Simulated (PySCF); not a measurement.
# C2H7OPSi: NMR shifts at several levels of theory

Aim: compute the NMR shifts of C2H7OPSi (`C=C[Si@@H](O)P`) at several levels, and see how far they spread and what each costs.

The runs use PySCF 2.14.0, with density-fitted response routines of our own; the level of theory stands in each step. All values are computed, except where a source is named. Atoms count from 0, in the outputs and in this text.

## Step 1: The starting structure

12 atoms, charge 0, multiplicity 1; geometry from: GFN2-xTB. The atoms were then displaced at random by about 0.01 Å, so the start is not that level's minimum.

Bonds of the start (Å): C0–C1 1.31, C1–Si2 1.87, Si2–O3 1.63, Si2–P4 2.27, C0–H5 1.06, C0–H6 1.10, C1–H7 1.09, Si2–H8 1.49, O3–H9 0.97, P4–H10 1.38, P4–H11 1.38.

## Step 2: Geometry optimisation at PBE0-D3(BJ)/def2-SVP

Job settings and geometry (Å):

```
{"job": {"xc": "PBE0", "basis": "def2-SVP", "d3": "d3bj", "grid": 1, "shake": 0.01, "kind": "geom"}, "charge": 0, "multiplicity": 1}
C     -2.130210     0.147280     0.478180
C     -1.085850     0.541900    -0.211110
Si     0.676640     0.168330     0.299900
O      0.825890    -0.894310     1.530210
P      1.698480    -0.702270    -1.525690
H     -2.066260    -0.367720     1.397480
H     -3.147720     0.391170     0.152280
H     -1.207540     1.100680    -1.137080
H      1.352550     1.330570     0.935770
H      0.554490    -1.817080     1.435340
H      2.975340    -0.383260    -1.101730
H      1.593880     0.456440    -2.262580
```

The run is started by

```sh
> OMP_NUM_THREADS=1 python probes_run.py task.json out
```

This one command runs all jobs of the session in turn.

What it wrote:

```text
step   0  E = -785.77136865  max force = 0.033945
step   1  E = -785.77757670  max force = 0.015176
step   2  E = -785.77841509  max force = 0.003524
step   3  E = -785.77858462  max force = 0.004029
step   4  E = -785.77868082  max force = 0.001098
step   5  E = -785.77877954  max force = 0.001736
step   6  E = -785.77882372  max force = 0.001463
step   7  E = -785.77885190  max force = 0.000453
step   8  E = -785.77885785  max force = 0.000329
optimisation converged
```

Run time: 44 s. Hardware: 1 thread of Arm Neoverse V1, shared host; peak memory 0.46 GiB.

The steps of the relaxation:

| step | energy from step 0 (eV) | largest force component (eV/Å) |
| --- | --- | --- |
| 0 | 0.0000 | 1.7455 |
| 1 | -0.1689 | 0.7804 |
| 2 | -0.1917 | 0.1812 |
| 3 | -0.1964 | 0.2072 |
| 4 | -0.1990 | 0.0565 |
| 5 | -0.2017 | 0.0893 |
| 6 | -0.2029 | 0.0752 |
| 7 | -0.2036 | 0.0233 |
| 8 | -0.2038 | 0.0169 |

Distances of close pairs at the start and the end, largest changes first:

| bond | before (Å) | after (Å) | change (Å) |
| --- | --- | --- | --- |
| P4–H11 | 1.377 | 1.430 | +0.052 |
| P4–H10 | 1.383 | 1.428 | +0.046 |
| C0–H5 | 1.056 | 1.096 | +0.040 |
| Si2–O3 | 1.633 | 1.670 | +0.037 |
| C0–C1 | 1.312 | 1.338 | +0.026 |
| C1–H7 | 1.088 | 1.098 | +0.010 |
| C1–Si2 | 1.873 | 1.866 | -0.006 |
| O3–H9 | 0.967 | 0.962 | -0.004 |

The final coordinates are the input of the step that follows.

| at the end point | value |
| --- | --- |
| point group (found at 0.08 Å tolerance) | C1 |
| rotational constants (GHz, main isotopes) | 4.519, 1.927, 1.540 |
| dipole moment (D) | 1.02 |

## Step 3: Shielding tensors: PBE0/pcSseg-2

Job settings and geometry (Å):

```
{"job": {"kind": "nmr", "xc": "PBE0", "basis": "pcSseg-2", "pop": false}, "charge": 0, "multiplicity": 1}
C     -2.107203     0.037540     0.448331
C     -1.065463     0.578013    -0.194686
Si     0.690915     0.220862     0.325514
O      0.715432    -0.852488     1.604031
P      1.741371    -0.700832    -1.462483
H     -1.962574    -0.617062     1.315505
H     -3.144286     0.227364     0.150058
H     -1.259902     1.235305    -1.052997
H      1.372053     1.448662     0.822234
H      0.491541    -1.763987     1.392138
H      3.047406    -0.283012    -1.062742
H      1.516647     0.449804    -2.280483
```

With the program's defaults for keys left out, this is: GIAO PBE0/pcSseg-2 NMR shielding, non-relativistic, gas phase.

What it wrote:

```text
coarse grid: 10848 points
cycle   1  E = -786.0747969359  dE =  2.791e-01  |g| = 7.564e-01  |ddm| = 2.464e+00
cycle   2  E = -785.9091618934  dE =  1.656e-01  |g| = 1.196e+00  |ddm| = 1.307e+00
cycle   3  E = -786.1790278545  dE = -2.699e-01  |g| = 1.134e-01  |ddm| = 9.565e-01
cycle   4  E = -786.1814289861  dE = -2.401e-03  |g| = 4.708e-02  |ddm| = 1.151e-01
cycle   5  E = -786.1819402255  dE = -5.112e-04  |g| = 1.440e-02  |ddm| = 4.074e-02
cycle   6  E = -786.1819841836  dE = -4.396e-05  |g| = 5.807e-03  |ddm| = 1.256e-02
cycle   7  E = -786.1819925451  dE = -8.361e-06  |g| = 1.087e-03  |ddm| = 4.887e-03
final grid: 95080 points
cycle   8  E = -786.1869703601  dE = -6.259e-05  |g| = 6.969e-03  |ddm| = 2.751e-02
cycle   9  E = -786.1869637179  dE =  6.642e-06  |g| = 8.799e-03  |ddm| = 1.105e-02
cycle  10  E = -786.1869818360  dE = -1.812e-05  |g| = 9.861e-04  |ddm| = 6.276e-03
cycle  11  E = -786.1869819941  dE = -1.581e-07  |g| = 3.303e-04  |ddm| = 8.231e-04
cycle  12  E = -786.1869820168  dE = -2.265e-08  |g| = 4.535e-05  |ddm| = 2.521e-04
cycle  13  E = -786.1869820172  dE = -3.949e-10  |g| = 1.268e-05  |ddm| = 4.908e-05
converged SCF energy = -786.1869820172

GIAO shielding tensors (ppm)
atom      isotropic    diamagn.    paramagn.     s11        s22        s33       span
  0 C       36.894     251.516    -214.622    -94.828     34.811    170.698    265.527
  1 C       33.947     259.073    -225.127    -90.303     29.775    162.368    252.671
  2 Si     344.363     878.037    -533.674    292.611    330.885    409.593    116.982
  3 O      296.989     385.576     -88.588    264.475    297.209    329.282     64.807
  4 P      571.206     967.268    -396.062    519.336    581.040    613.241     93.905
  5 H       24.896      31.781      -6.886     20.925     23.935     29.827      8.901
  6 H       24.731      29.037      -4.306     21.608     24.352     28.232      6.624
  7 H       24.777      31.898      -7.122     21.695     24.846     27.789      6.095
  8 H       25.403      29.329      -3.926     22.414     24.084     29.711      7.297
  9 H       30.563      32.591      -2.029     23.548     25.682     42.458     18.911
 10 H       29.187      29.028       0.159     24.741     26.400     36.421     11.680
 11 H       29.701      30.165      -0.464     24.984     27.141     36.977     11.993
```

Wall time 38 s (1 thread of Arm Neoverse V1, shared host); peak memory 1.2 GiB.

The references, computed at this level on geometries of the same kind, shield at (ppm): 1H TMS 31.25, 13C TMS 184.1, 29Si TMS 341.3, 17O H2O 328.2, 31P H3PO4 296.6. Their shielding less the atom's gives the shift. The references are single molecules in the gas phase, so shifts against H2O, NH3, PH3, H3PO4 or CFCl3 are not on the usual liquid scales and can be off by tens of ppm. Atoms listed in one row are averaged.

| atoms | environment | σ (ppm) | δ (ppm) |
| --- | --- | --- | --- |
| C1 | alkene CH | 33.9 | 150.2 |
| C0 | terminal =CH2 carbon | 36.9 | 147.2 |
| H6 | hydrogen on a terminal =CH2 carbon | 24.73 | 6.51 |
| H7 | hydrogen on an alkene CH | 24.78 | 6.47 |
| H5 | hydrogen on a terminal =CH2 carbon | 24.90 | 6.35 |
| H8 | hydrogen on a silicon bonded to C, O, P | 25.40 | 5.84 |
| H10, H11 | hydrogen on a phosphorus bonded to Si | 29.44 | 1.80 |
| H9 | hydrogen on an oxygen bonded to Si | 30.56 | 0.68 |
| Si2 | silicon bonded to C, O, P, H | 344.4 | -3.1 |
| O3 | oxygen bonded to Si, H | 297.0 | 31.2 |
| P4 | phosphorus bonded to Si, 2 H | 571.2 | -274.6 |

## Step 4: NMR shieldings: mPW1PW91/pcSseg-2

Same as in step 3 but for these lines:

```diff
@@ -1,2 +1,2 @@
-{"job": {"kind": "nmr", "xc": "PBE0", "basis": "pcSseg-2", "pop": false}, "charge": 0, "multiplicity": 1}
+{"job": {"kind": "nmr", "xc": "mPW1PW91", "basis": "pcSseg-2", "pop": false}, "charge": 0, "multiplicity": 1}
 C     -2.107203     0.037540     0.448331
```

With the program's defaults for keys left out, this is: GIAO mPW1PW91/pcSseg-2 NMR shielding, non-relativistic, gas phase.

What it wrote:

```text
coarse grid: 10848 points
cycle   1  E = -786.4920628132  dE =  2.803e-01  |g| = 7.710e-01  |ddm| = 2.458e+00
cycle   2  E = -786.3205399555  dE =  1.715e-01  |g| = 1.219e+00  |ddm| = 1.332e+00
cycle   3  E = -786.6000920320  dE = -2.796e-01  |g| = 1.146e-01  |ddm| = 9.821e-01
cycle   4  E = -786.6025591146  dE = -2.467e-03  |g| = 4.805e-02  |ddm| = 1.178e-01
cycle   5  E = -786.6030900050  dE = -5.309e-04  |g| = 1.484e-02  |ddm| = 4.151e-02
cycle   6  E = -786.6031375610  dE = -4.756e-05  |g| = 5.737e-03  |ddm| = 1.273e-02
cycle   7  E = -786.6031457324  dE = -8.171e-06  |g| = 1.114e-03  |ddm| = 4.943e-03
final grid: 95080 points
cycle   8  E = -786.6073587723  dE = -5.572e-05  |g| = 5.250e-03  |ddm| = 2.659e-02
cycle   9  E = -786.6073558462  dE =  2.926e-06  |g| = 6.183e-03  |ddm| = 8.466e-03
cycle  10  E = -786.6073655671  dE = -9.721e-06  |g| = 6.758e-04  |ddm| = 4.706e-03
cycle  11  E = -786.6073656347  dE = -6.758e-08  |g| = 3.496e-04  |ddm| = 6.285e-04
cycle  12  E = -786.6073656621  dE = -2.740e-08  |g| = 6.221e-05  |ddm| = 2.645e-04
cycle  13  E = -786.6073656628  dE = -7.535e-10  |g| = 2.901e-05  |ddm| = 6.108e-05
converged SCF energy = -786.6073656628

GIAO shielding tensors (ppm)
atom      isotropic    diamagn.    paramagn.     s11        s22        s33       span
  0 C       36.293     251.702    -215.409    -95.854     34.839    169.894    265.748
  1 C       33.571     258.945    -225.374    -90.930     29.624    162.020    252.949
  2 Si     343.333     878.202    -534.869    291.900    330.377    407.722    115.822
  3 O      296.838     385.567     -88.729    264.661    296.998    328.853     64.192
  4 P      567.270     967.433    -400.164    515.675    575.940    610.194     94.519
  5 H       24.963      31.793      -6.830     20.997     23.992     29.899      8.901
  6 H       24.803      29.024      -4.221     21.681     24.425     28.303      6.621
  7 H       24.859      31.929      -7.070     21.792     24.919     27.866      6.075
  8 H       25.493      29.402      -3.909     22.513     24.168     29.798      7.285
  9 H       30.597      32.612      -2.015     23.582     25.734     42.474     18.892
 10 H       29.260      29.073       0.187     24.831     26.494     36.456     11.625
 11 H       29.765      30.227      -0.463     25.063     27.237     36.994     11.930
```

Wall time 38 s (1 thread of Arm Neoverse V1, shared host); peak memory 1.1 GiB.

This run: δ C1 150.0, C0 147.2, Si2 -3.3, O3 30.3, H6 6.49, H7 6.43 ppm.

## Step 5: Shielding tensors: WP04/pcSseg-2

Same as in step 4 but for these lines:

```diff
@@ -1,2 +1,2 @@
-{"job": {"kind": "nmr", "xc": "mPW1PW91", "basis": "pcSseg-2", "pop": false}, "charge": 0, "multiplicity": 1}
+{"job": {"kind": "nmr", "xc": "WP04", "basis": "pcSseg-2", "pop": false}, "charge": 0, "multiplicity": 1}
 C     -2.107203     0.037540     0.448331
```

With the program's defaults for keys left out, this is: GIAO WP04/pcSseg-2 NMR shielding, non-relativistic, gas phase.

What it wrote:

```text
coarse grid: 10848 points
cycle   1  E = -796.7336321950  dE =  3.008e-01  |g| = 1.135e+00  |ddm| = 2.462e+00
cycle   2  E = -796.1515748145  dE =  5.821e-01  |g| = 2.002e+00  |ddm| = 2.223e+00
cycle   3  E = -796.9536121727  dE = -8.020e-01  |g| = 2.547e-01  |ddm| = 1.855e+00
cycle   4  E = -796.9652845163  dE = -1.167e-02  |g| = 1.157e-01  |ddm| = 2.675e-01
cycle   5  E = -796.9681063399  dE = -2.822e-03  |g| = 4.858e-02  |ddm| = 1.027e-01
cycle   6  E = -796.9686493256  dE = -5.430e-04  |g| = 1.492e-02  |ddm| = 3.667e-02
cycle   7  E = -796.9687068481  dE = -5.752e-05  |g| = 3.313e-03  |ddm| = 1.384e-02
cycle   8  E = -796.9687095614  dE = -2.713e-06  |g| = 5.099e-04  |ddm| = 3.280e-03
final grid: 95080 points
cycle   9  E = -796.9761201808  dE = -9.566e-05  |g| = 5.692e-03  |ddm| = 3.630e-02
cycle  10  E = -796.9761157604  dE =  4.420e-06  |g| = 6.644e-03  |ddm| = 9.146e-03
cycle  11  E = -796.9761276166  dE = -1.186e-05  |g| = 9.717e-04  |ddm| = 5.663e-03
cycle  12  E = -796.9761277147  dE = -9.812e-08  |g| = 7.046e-04  |ddm| = 9.699e-04
cycle  13  E = -796.9761278343  dE = -1.196e-07  |g| = 1.373e-04  |ddm| = 4.781e-04
cycle  14  E = -796.9761278389  dE = -4.530e-09  |g| = 3.899e-05  |ddm| = 1.293e-04
cycle  15  E = -796.9761278392  dE = -2.894e-10  |g| = 1.354e-05  |ddm| = 3.097e-05
converged SCF energy = -796.9761278392

GIAO shielding tensors (ppm)
atom      isotropic    diamagn.    paramagn.     s11        s22        s33       span
  0 C       27.589     252.648    -225.059   -104.713     30.790    156.691    261.405
  1 C       25.271     259.052    -233.782    -99.262     22.672    152.401    251.663
  2 Si     336.826     880.643    -543.817    289.778    330.567    390.134    100.356
  3 O      291.184     387.632     -96.448    261.686    290.514    321.353     59.667
  4 P      517.092     970.183    -453.092    472.378    518.663    560.234     87.857
  5 H       25.611      32.416      -6.805     21.846     24.582     30.407      8.561
  6 H       25.502      29.412      -3.909     22.528     25.081     28.898      6.370
  7 H       25.608      32.405      -6.797     22.639     25.633     28.552      5.914
  8 H       26.501      30.266      -3.765     23.602     25.112     30.790      7.188
  9 H       30.782      33.031      -2.249     23.970     26.079     42.297     18.327
 10 H       29.934      29.616       0.318     25.781     27.501     36.520     10.740
 11 H       30.354      31.042      -0.688     25.949     28.219     36.894     10.945
```

Wall time 40 s (1 thread of Arm Neoverse V1, shared host); peak memory 1.1 GiB.

Key values: δ C1 146.8, C0 144.5, Si2 -8.8, O3 22.9, H6 6.11, H7 6.00 ppm.

## Step 6: NMR shieldings: B97-2/pcSseg-2

Same as in step 5 but for these lines:

```diff
@@ -1,2 +1,2 @@
-{"job": {"kind": "nmr", "xc": "WP04", "basis": "pcSseg-2", "pop": false}, "charge": 0, "multiplicity": 1}
+{"job": {"kind": "nmr", "xc": "B97-2", "basis": "pcSseg-2", "pop": false}, "charge": 0, "multiplicity": 1}
 C     -2.107203     0.037540     0.448331
```

With the program's defaults for keys left out, this is: GIAO B97-2/pcSseg-2 NMR shielding, non-relativistic, gas phase.

What it wrote:

```text
coarse grid: 10848 points
cycle   1  E = -786.4748302306  dE =  2.733e-01  |g| = 7.824e-01  |ddm| = 2.470e+00
cycle   2  E = -786.2739161051  dE =  2.009e-01  |g| = 1.277e+00  |ddm| = 1.427e+00
cycle   3  E = -786.5875466152  dE = -3.136e-01  |g| = 1.200e-01  |ddm| = 1.078e+00
cycle   4  E = -786.5903538060  dE = -2.807e-03  |g| = 5.239e-02  |ddm| = 1.298e-01
cycle   5  E = -786.5909808892  dE = -6.271e-04  |g| = 1.717e-02  |ddm| = 4.521e-02
cycle   6  E = -786.5910480728  dE = -6.718e-05  |g| = 5.998e-03  |ddm| = 1.450e-02
cycle   7  E = -786.5910571012  dE = -9.028e-06  |g| = 1.387e-03  |ddm| = 5.642e-03
final grid: 95080 points
cycle   8  E = -786.5958184020  dE = -7.606e-05  |g| = 4.876e-03  |ddm| = 3.392e-02
cycle   9  E = -786.5958165358  dE =  1.866e-06  |g| = 4.661e-03  |ddm| = 6.171e-03
cycle  10  E = -786.5958215244  dE = -4.989e-06  |g| = 1.474e-03  |ddm| = 4.063e-03
cycle  11  E = -786.5958219737  dE = -4.492e-07  |g| = 4.886e-04  |ddm| = 1.073e-03
cycle  12  E = -786.5958220362  dE = -6.249e-08  |g| = 7.848e-05  |ddm| = 4.045e-04
cycle  13  E = -786.5958220370  dE = -8.922e-10  |g| = 4.878e-05  |ddm| = 7.654e-05
cycle  14  E = -786.5958220375  dE = -4.543e-10  |g| = 5.695e-06  |ddm| = 3.206e-05
converged SCF energy = -786.5958220375

GIAO shielding tensors (ppm)
atom      isotropic    diamagn.    paramagn.     s11        s22        s33       span
  0 C       39.881     251.928    -212.047    -88.633     39.086    169.189    257.822
  1 C       37.233     259.186    -221.953    -84.118     33.697    162.121    246.239
  2 Si     352.444     878.387    -525.943    302.656    340.072    414.605    111.950
  3 O      297.271     385.774     -88.503    265.504    297.332    328.976     63.472
  4 P      569.153     967.686    -398.533    518.936    576.850    611.673     92.737
  5 H       25.075      31.954      -6.878     21.222     24.088     29.916      8.694
  6 H       24.917      29.032      -4.115     21.826     24.528     28.398      6.572
  7 H       24.984      32.044      -7.060     22.010     25.027     27.915      5.906
  8 H       25.629      29.571      -3.942     22.662     24.295     29.932      7.270
  9 H       30.694      32.776      -2.082     23.715     25.854     42.513     18.797
 10 H       29.343      29.176       0.166     24.945     26.613     36.470     11.525
 11 H       29.837      30.380      -0.543     25.169     27.363     36.980     11.810
```

Wall time 39 s (1 thread of Arm Neoverse V1, shared host); peak memory 1.1 GiB.

Key values: δ C1 146.2, C0 143.6, Si2 -4.9, O3 29.0, H6 6.44, H7 6.38 ppm.

## Step 7: Shielding tensors: BHandHLYP/pcSseg-2

Same as in step 6 but for these lines:

```diff
@@ -1,2 +1,2 @@
-{"job": {"kind": "nmr", "xc": "B97-2", "basis": "pcSseg-2", "pop": false}, "charge": 0, "multiplicity": 1}
+{"job": {"kind": "nmr", "xc": "BHandHLYP", "basis": "pcSseg-2", "pop": false}, "charge": 0, "multiplicity": 1}
 C     -2.107203     0.037540     0.448331
```

Method: GIAO BHandHLYP/pcSseg-2 NMR shielding, non-relativistic, gas phase.

What it wrote:

```text
coarse grid: 10848 points
cycle   1  E = -786.4303009761  dE =  2.951e-01  |g| = 6.867e-01  |ddm| = 2.419e+00
cycle   2  E = -786.4041724558  dE =  2.613e-02  |g| = 8.137e-01  |ddm| = 8.700e-01
cycle   3  E = -786.5217682853  dE = -1.176e-01  |g| = 6.597e-02  |ddm| = 5.121e-01
cycle   4  E = -786.5225631039  dE = -7.948e-04  |g| = 2.917e-02  |ddm| = 7.106e-02
cycle   5  E = -786.5227710190  dE = -2.079e-04  |g| = 6.942e-03  |ddm| = 2.662e-02
cycle   6  E = -786.5227818921  dE = -1.087e-05  |g| = 2.655e-03  |ddm| = 6.772e-03
cycle   7  E = -786.5227836729  dE = -1.781e-06  |g| = 5.488e-04  |ddm| = 2.629e-03
final grid: 95080 points
cycle   8  E = -786.5271822708  dE = -2.272e-05  |g| = 2.378e-03  |ddm| = 1.797e-02
cycle   9  E = -786.5271827021  dE = -4.313e-07  |g| = 1.822e-03  |ddm| = 2.795e-03
cycle  10  E = -786.5271834784  dE = -7.764e-07  |g| = 2.818e-04  |ddm| = 1.335e-03
cycle  11  E = -786.5271834918  dE = -1.338e-08  |g| = 1.562e-04  |ddm| = 2.804e-04
cycle  12  E = -786.5271834970  dE = -5.183e-09  |g| = 2.981e-05  |ddm| = 1.147e-04
cycle  13  E = -786.5271834972  dE = -2.158e-10  |g| = 5.574e-06  |ddm| = 2.862e-05
converged SCF energy = -786.5271834972

GIAO shielding tensors (ppm)
atom      isotropic    diamagn.    paramagn.     s11        s22        s33       span
  0 C       36.770     250.374    -213.604   -102.468     42.096    170.682    273.151
  1 C       34.360     258.531    -224.171    -96.528     34.607    165.001    261.530
  2 Si     352.079     876.604    -524.524    305.297    341.714    409.227    103.931
  3 O      300.550     386.085     -85.535    268.942    300.050    332.658     63.717
  4 P      560.671     966.595    -405.924    512.519    566.211    603.281     90.763
  5 H       25.173      31.927      -6.753     21.276     24.028     30.217      8.941
  6 H       25.039      29.352      -4.313     21.842     24.431     28.844      7.003
  7 H       25.156      32.223      -7.067     22.189     25.124     28.156      5.968
  8 H       25.951      29.442      -3.491     22.941     24.535     30.377      7.437
  9 H       30.580      32.752      -2.172     23.444     25.541     42.757     19.313
 10 H       29.496      29.328       0.168     25.071     26.748     36.668     11.598
 11 H       29.997      30.505      -0.509     25.319     27.552     37.119     11.800
```

Wall time 38 s (1 thread of Arm Neoverse V1, shared host); peak memory 1.2 GiB.

This run: δ C1 149.9, C0 147.5, Si2 -6.3, O3 26.1, H6 6.41, H7 6.29 ppm.

## Step 8: Shielding tensors: CAM-B3LYP/pcSseg-2

Same as in step 7 but for these lines:

```diff
@@ -1,2 +1,2 @@
-{"job": {"kind": "nmr", "xc": "BHandHLYP", "basis": "pcSseg-2", "pop": false}, "charge": 0, "multiplicity": 1}
+{"job": {"kind": "nmr", "xc": "CAM-B3LYP", "basis": "pcSseg-2", "pop": false}, "charge": 0, "multiplicity": 1}
 C     -2.107203     0.037540     0.448331
```

With the program's defaults for keys left out, this is: GIAO CAM-B3LYP/pcSseg-2 NMR shielding, non-relativistic, gas phase.

What it wrote:

```text
coarse grid: 10848 points
cycle   1  E = -786.4520021766  dE =  2.894e-01  |g| = 7.565e-01  |ddm| = 2.418e+00
cycle   2  E = -786.3810133636  dE =  7.099e-02  |g| = 1.009e+00  |ddm| = 1.014e+00
cycle   3  E = -786.5580911518  dE = -1.771e-01  |g| = 7.764e-02  |ddm| = 6.260e-01
cycle   4  E = -786.5591951865  dE = -1.104e-03  |g| = 3.265e-02  |ddm| = 7.960e-02
cycle   5  E = -786.5594473663  dE = -2.522e-04  |g| = 8.019e-03  |ddm| = 2.921e-02
cycle   6  E = -786.5594613936  dE = -1.403e-05  |g| = 3.549e-03  |ddm| = 8.234e-03
cycle   7  E = -786.5594645116  dE = -3.118e-06  |g| = 6.554e-04  |ddm| = 3.324e-03
final grid: 95080 points
cycle   8  E = -786.5658644395  dE = -3.890e-05  |g| = 3.201e-03  |ddm| = 1.955e-02
cycle   9  E = -786.5658649385  dE = -4.989e-07  |g| = 2.671e-03  |ddm| = 3.606e-03
cycle  10  E = -786.5658664997  dE = -1.561e-06  |g| = 4.535e-04  |ddm| = 1.820e-03
cycle  11  E = -786.5658665290  dE = -2.933e-08  |g| = 2.338e-04  |ddm| = 3.886e-04
cycle  12  E = -786.5658665397  dE = -1.066e-08  |g| = 3.875e-05  |ddm| = 1.536e-04
cycle  13  E = -786.5658665400  dE = -3.340e-10  |g| = 6.732e-06  |ddm| = 3.953e-05
converged SCF energy = -786.5658665400

GIAO shielding tensors (ppm)
atom      isotropic    diamagn.    paramagn.     s11        s22        s33       span
  0 C       33.523     250.042    -216.519   -103.409     34.193    169.784    273.193
  1 C       29.184     258.479    -229.295   -100.260     26.215    161.597    261.857
  2 Si     333.161     877.111    -543.950    281.461    319.883    398.139    116.678
  3 O      297.494     385.194     -87.700    265.290    298.009    329.184     63.894
  4 P      551.288     966.922    -415.634    500.012    562.004    591.848     91.836
  5 H       25.020      31.730      -6.710     21.078     24.046     29.937      8.860
  6 H       24.881      29.495      -4.614     21.762     24.442     28.439      6.677
  7 H       24.937      32.134      -7.198     21.808     25.045     27.956      6.148
  8 H       25.680      29.282      -3.602     22.705     24.357     29.979      7.274
  9 H       30.589      32.696      -2.108     23.639     25.702     42.425     18.786
 10 H       29.346      29.154       0.191     24.973     26.655     36.408     11.435
 11 H       29.849      30.282      -0.433     25.220     27.421     36.906     11.686
```

Wall time 53 s (1 thread of Arm Neoverse V1, shared host); peak memory 1.3 GiB.

This run: δ C1 153.4, C0 149.0, Si2 -4.2, O3 32.3, H6 6.46, H7 6.40 ppm.

[end of part 1 of 2]
